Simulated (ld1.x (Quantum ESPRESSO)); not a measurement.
# Pseudopotential generation for Cd: ultrasoft, BP86

Aim: build the potential from the settings below, then test how well it stands in for the atom: other configurations, scattering, ghost states and the plane-wave cutoff that it needs.

The numbers are computed with ld1.x (Quantum ESPRESSO) 7.5 (BP86, fully relativistic, spin-unpolarised reference atom).

### Step 1. The atom and the settings

Typed settings, in words:

```
element                 : cadmium (Cd, Z = 48)
type                    : ultrasoft
frozen core             : [Kr]
valence charge          : 12
reference configuration : 4d10 5s2 5p0
partial waves           : 5s (bound): rcut 1.85, rcutus 2.20 bohr; 5s channel at 2.4 Ry: rcut 1.85, rcutus 2.20 bohr; 5p (bound, empty): rcut 1.90, rcutus 2.55 bohr; 5p channel at 4.05 Ry: rcut 1.90, rcutus 2.55 bohr; 4d (bound): rcut 1.15, rcutus 1.30 bohr; 4d channel at 3 Ry: rcut 1.15, rcutus 1.30 bohr; 4f channel at 0.45 Ry: rc 2.30 bohr
local potential         : the f channel
core correction         : a·sin(br)/r model core inside 1.15 bohr
augmentation charge     : built from norm-conserving waves at rcut, not smoothed further
```

### Step 2. The generation run

File Cd.in:

```
 &input
   title='Cd', zed=48., rel=2, dft='BP', iswitch=3,
   config='[Kr] 4d10 4f-2 5s2 5p0', rel_dist='average',
   nld=7, rlderiv=2.75, eminld=-3.0, emaxld=5.0, deld=0.02
 /
 &inputp
   pseudotype=3, tm=.true., lloc=3,
   nlcc=.true., rcore=1.15,
   file_pseudopw='Cd.UPF', file_wfcaegen='ae.wfc', file_wfcncgen='nc.wfc', file_beta='beta', file_chi='chi', file_wfcusgen='us.wfc'
 /
7
5S  1  0   2.00   0.00  1.85  2.20  0.0
5S  1  0   0.00   2.40  1.85  2.20  0.0
5P  2  1   0.00   0.00  1.90  2.55  0.0
5P  2  1   0.00   4.05  1.90  2.55  0.0
4D  3  2  10.00   0.00  1.15  1.30  0.0
4D  3  2   0.00   3.00  1.15  1.30  0.0
4F  4  3  -2.00   0.45  2.30  2.30  0.0
 &test
   configts(1)='4d10 5s2 5p0'
 /
```

Started as:

```bash
$ ld1.x < Cd.in > Cd.out
```

Output in Cd.out (without the banner and most projector matrices):

```text
     Program LD1 v.7.5
     --------------------------- All-electron run ----------------------------

     Cd
     dirac relativistic calculation

     atomic number is 48.00
     dft =BP   lsd =0 sic =0 latt =0  beta=0.20 tr2=1.0E-14
     Exchange-correlation= BP
                           (   1   1   1   1   0   0   0)
     mesh =1239 r(mesh) =  99.86297 a.u. xmin = -7.00 dx = 0.01250
     1 Ry =  13.60569312 eV, c = 137.03599908

     n l j   nl                  e(Ry)          e(Ha)          e(eV)
     Spin orbit split results
     1 0 0.5 1S 1( 2.00)     -1948.8058      -974.4029    -26514.8532
     2 0 0.5 2S 1( 2.00)      -289.2486      -144.6243     -3935.4271
     2 1 0.5 2P 1( 2.00)      -269.2762      -134.6381     -3663.6891
     2 1 1.5 2P 1( 4.00)      -255.1239      -127.5619     -3471.1373
     3 0 0.5 3S 1( 2.00)       -53.9219       -26.9609      -733.6442
     3 1 0.5 3P 1( 2.00)       -45.9189       -22.9595      -624.7589
     3 1 1.5 3P 1( 4.00)       -43.3919       -21.6959      -590.3767
     4 0 0.5 4S 1( 2.00)        -7.7902        -3.8951      -105.9906
     4 1 0.5 4P 1( 2.00)        -5.2244        -2.6122       -71.0813
     4 1 1.5 4P 1( 4.00)        -4.7952        -2.3976       -65.2424
     3 2 1.5 3D 1( 4.00)       -29.2300       -14.6150      -397.6943
     3 2 2.5 3D 1( 6.00)       -28.7166       -14.3583      -390.7086
     4 2 1.5 4D 1( 4.00)        -0.9016        -0.4508       -12.2675
     4 2 2.5 4D 1( 6.00)        -0.8504        -0.4252       -11.5706
     5 0 0.5 5S 1( 2.00)        -0.4300        -0.2150        -5.8507
     5 1 0.5 5P 1( 0.00)        -0.1032        -0.0516        -1.4048
     5 1 1.5 5P 1( 0.00)        -0.0895        -0.0448        -1.2178
     Averaged results
     1 0     1S 1( 2.00)     -1948.8058      -974.4029    -26514.8532
     2 0     2S 1( 2.00)      -289.2486      -144.6243     -3935.4271
     2 1     2P 1( 6.00)      -259.8413      -129.9207     -3535.3212
     3 0     3S 1( 2.00)       -53.9219       -26.9609      -733.6442
     3 1     3P 1( 6.00)       -44.2342       -22.1171      -601.8375
     4 0     4S 1( 2.00)        -7.7902        -3.8951      -105.9906
     4 1     4P 1( 6.00)        -4.9383        -2.4691       -67.1887
     3 2     3D 1(10.00)       -28.9219       -14.4610      -393.5029
     4 2     4D 1(10.00)        -0.8709        -0.4355       -11.8493
     4 3     4F 1( 0.00)        -0.2457        -0.1229        -3.3433
     5 0     5S 1( 2.00)        -0.4300        -0.2150        -5.8507
     5 1     5P 1( 0.00)        -0.0941        -0.0470        -1.2801

     final scf error:  4.4E-15 reached in  28 iterations

     Etot =  -11194.196878 Ry,   -5597.098439 Ha, -152304.807482 eV

     Ekin =   11738.733233 Ry,    5869.366617 Ha,  159713.602025 eV
     Encl =  -27157.472996 Ry,  -13578.736498 Ha, -369496.243582 eV
     Eh   =    4536.064953 Ry,    2268.032477 Ha,   61716.307741 eV
     Exc  =    -311.522068 Ry,    -155.761034 Ha,   -4238.473665 eV

     normalization and overlap integrals

     s(1S/1S) =  1.000000  <r> =   0.0304  <r2> =    0.0012  r(max) =   0.0196
     s(2S/2S) =  1.000000  <r> =   0.1313  <r2> =    0.0204  r(max) =   0.1112
     s(2P/2P) =  1.000000  <r> =   0.1112  <r2> =    0.0152  r(max) =   0.0866
     s(2P/2P) =  1.000000  <r> =   0.1164  <r2> =    0.0165  r(max) =   0.0899
     s(3S/3S) =  1.000000  <r> =   0.3581  <r2> =    0.1468  r(max) =   0.3259
     s(3P/3P) =  1.000000  <r> =   0.3494  <r2> =    0.1420  r(max) =   0.3100
     s(3P/3P) =  1.000000  <r> =   0.3604  <r2> =    0.1509  r(max) =   0.3218
     s(4S/4S) =  1.000000  <r> =   0.8788  <r2> =    0.8754  r(max) =   0.7916
     s(4P/4P) =  1.000000  <r> =   0.9389  <r2> =    1.0104  r(max) =   0.8322
     s(4P/4P) =  1.000000  <r> =   0.9701  <r2> =    1.0791  r(max) =   0.8533
     s(3D/3D) =  1.000000  <r> =   0.3327  <r2> =    0.1318  r(max) =   0.2635
     s(3D/3D) =  1.000000  <r> =   0.3362  <r2> =    0.1345  r(max) =   0.2668
     s(4D/4D) =  1.000000  <r> =   1.2787  <r2> =    1.9977  r(max) =   0.9790
     s(4D/4D) =  1.000000  <r> =   1.2998  <r2> =    2.0686  r(max) =   0.9913
     s(5S/5S) =  1.000000  <r> =   2.8810  <r2> =    9.6052  r(max) =   2.3194
     s(5P/5P) =  1.000000  <r> =   4.2582  <r2> =   21.9254  r(max) =   3.1702
     s(5P/5P) =  1.000000  <r> =   4.4900  <r2> =   24.4452  r(max) =   3.3328

     ------------------------ End of All-electron run ------------------------

     --------------------- Generating US pseudopotential ---------------------

      Generating local pot.: lloc=3, j= 2.50, matching radius rcloc =   2.3000

      Generating local pot.: lloc=3, j= 3.50, matching radius rcloc =   2.3000

      Computing core charge for nlcc:

       r > 1.15 : true rho core
       r < 1.15 : rho core = a sin(br)/r    a=  10.76  b=   2.24

      Integrated core pseudo-charge :   7.70

     Fully relativistic calculation: |psi|^2

     Wfc 5S LC norm =  0.99995480 SC norm =  0.00004296 missing  0.00000224

     Wfc 5P LC norm =  0.99998052 SC norm =  0.00001928 missing  0.00000019

     Wfc 5P LC norm =  0.99998259 SC norm =  0.00001412 missing  0.00000329

     Wfc 4D LC norm =  0.99975669 SC norm =  0.00024328 missing  0.00000003

     Wfc 4D LC norm =  0.99976317 SC norm =  0.00023630 missing  0.00000054

      Wfc   5S  rcut= 1.829  Using Troullier-Martins method
      Wfc-us  5S rcutus= 2.179  Estimated cut-off energy=     9.14 Ry

      Wfc   5S  rcut= 1.829  Using Troullier-Martins method
      Wfc-us  5S rcutus= 2.179  Estimated cut-off energy=    14.25 Ry

      Wfc   5P  rcut= 1.923  Using Troullier-Martins method
      Wfc-us  5P rcutus= 2.531  Estimated cut-off energy=    11.28 Ry

      Wfc   5P  rcut= 1.923  Using Troullier-Martins method
      Wfc-us  5P rcutus= 2.531  Estimated cut-off energy=    11.18 Ry

      Wfc   5P  rcut= 1.923  Using Troullier-Martins method
      Wfc-us  5P rcutus= 2.531  Estimated cut-off energy=    22.17 Ry

      Wfc   5P  rcut= 1.923  Using Troullier-Martins method
      Wfc-us  5P rcutus= 2.531  Estimated cut-off energy=    21.54 Ry

      Wfc   4D  rcut= 1.137  Using Troullier-Martins method
      Wfc-us  4D rcutus= 1.289  Estimated cut-off energy=    68.91 Ry

      Wfc   4D  rcut= 1.137  Using Troullier-Martins method
      Wfc-us  4D rcutus= 1.289  Estimated cut-off energy=    68.81 Ry

      Wfc   4D  rcut= 1.137  Using Troullier-Martins method
      Wfc-us  4D rcutus= 1.289  Estimated cut-off energy=    91.11 Ry

      Wfc   4D  rcut= 1.137  Using Troullier-Martins method
      Wfc-us  4D rcutus= 1.289  Estimated cut-off energy=    89.70 Ry

     ------------------- End of pseudopotential generation -------------------

     [... the all-electron block is printed once more ...]


     Computing logarithmic derivative in   2.74579
     Computing logarithmic derivative in   2.74579
     Computing the partial wave expansion
     R is outside the sphere for l=    0 j= 0.50
     R is outside the sphere for l=    0 j= 0.50
     R is outside the sphere for l=    1 j= 0.50
     R is outside the sphere for l=    1 j= 0.50
     R is outside the sphere for l=    1 j= 1.50
     R is outside the sphere for l=    1 j= 1.50
     R is outside the sphere for l=    2 j= 1.50
     R is outside the sphere for l=    2 j= 1.50
     R is outside the sphere for l=    2 j= 2.50
     R is outside the sphere for l=    2 j= 2.50
       no projector for channel:   3
       no projector for channel:   3

     ---------------------- Testing the pseudopotential ----------------------

     Cd
     dirac relativistic calculation

     atomic number is 48.00   valence charge is 12.00
     dft =BP   lsd =0 sic =0 latt =0  beta=0.20 tr2=1.0E-14
     mesh =1239 r(mesh) =  99.86297 xmin = -7.00 dx = 0.01250

     n l  j  nl             e AE (Ry)       e PS (Ry)    De AE-PS (Ry)
     3 2 1.5 4D   1( 4.00)       -0.90164       -0.90164        0.00000
     3 2 2.5 4D   1( 6.00)       -0.85042       -0.85042        0.00000
     1 0 0.5 5S   1( 2.00)       -0.43002       -0.43002        0.00000
     2 1 0.5 5P   1( 0.00)       -0.10325       -0.10325       -0.00000
     2 1 1.5 5P   1( 0.00)       -0.08950       -0.08950        0.00000

     eps = 9.6E-16  iter =  6

     Etot =  -11194.196878 Ry,   -5597.098439 Ha, -152304.807482 eV
     Etotps =  -105.846207 Ry,     -52.923104 Ha,   -1440.111014 eV

     Ekin =      73.446752 Ry,      36.723376 Ha,     999.293966 eV
     Encl =    -231.749620 Ry,    -115.874810 Ha,   -3153.114208 eV
     Ehrt =      87.059297 Ry,      43.529648 Ha,    1184.502074 eV
     Ecxc =     -29.590528 Ry,     -14.795264 Ha,    -402.599645 eV
     (Ecc =     -11.506576 Ry,      -5.753288 Ha,    -156.554946 eV)
     Epseu=      -5.012108 Ry,      -2.506054 Ha,     -68.193201 eV

     ---------------------- End of pseudopotential test ----------------------
```

Run time: 3.7 s. Hardware: 1 thread, shared host. This counts the later configuration tests of the new file too.

(Part 1 of 2 ends here.)
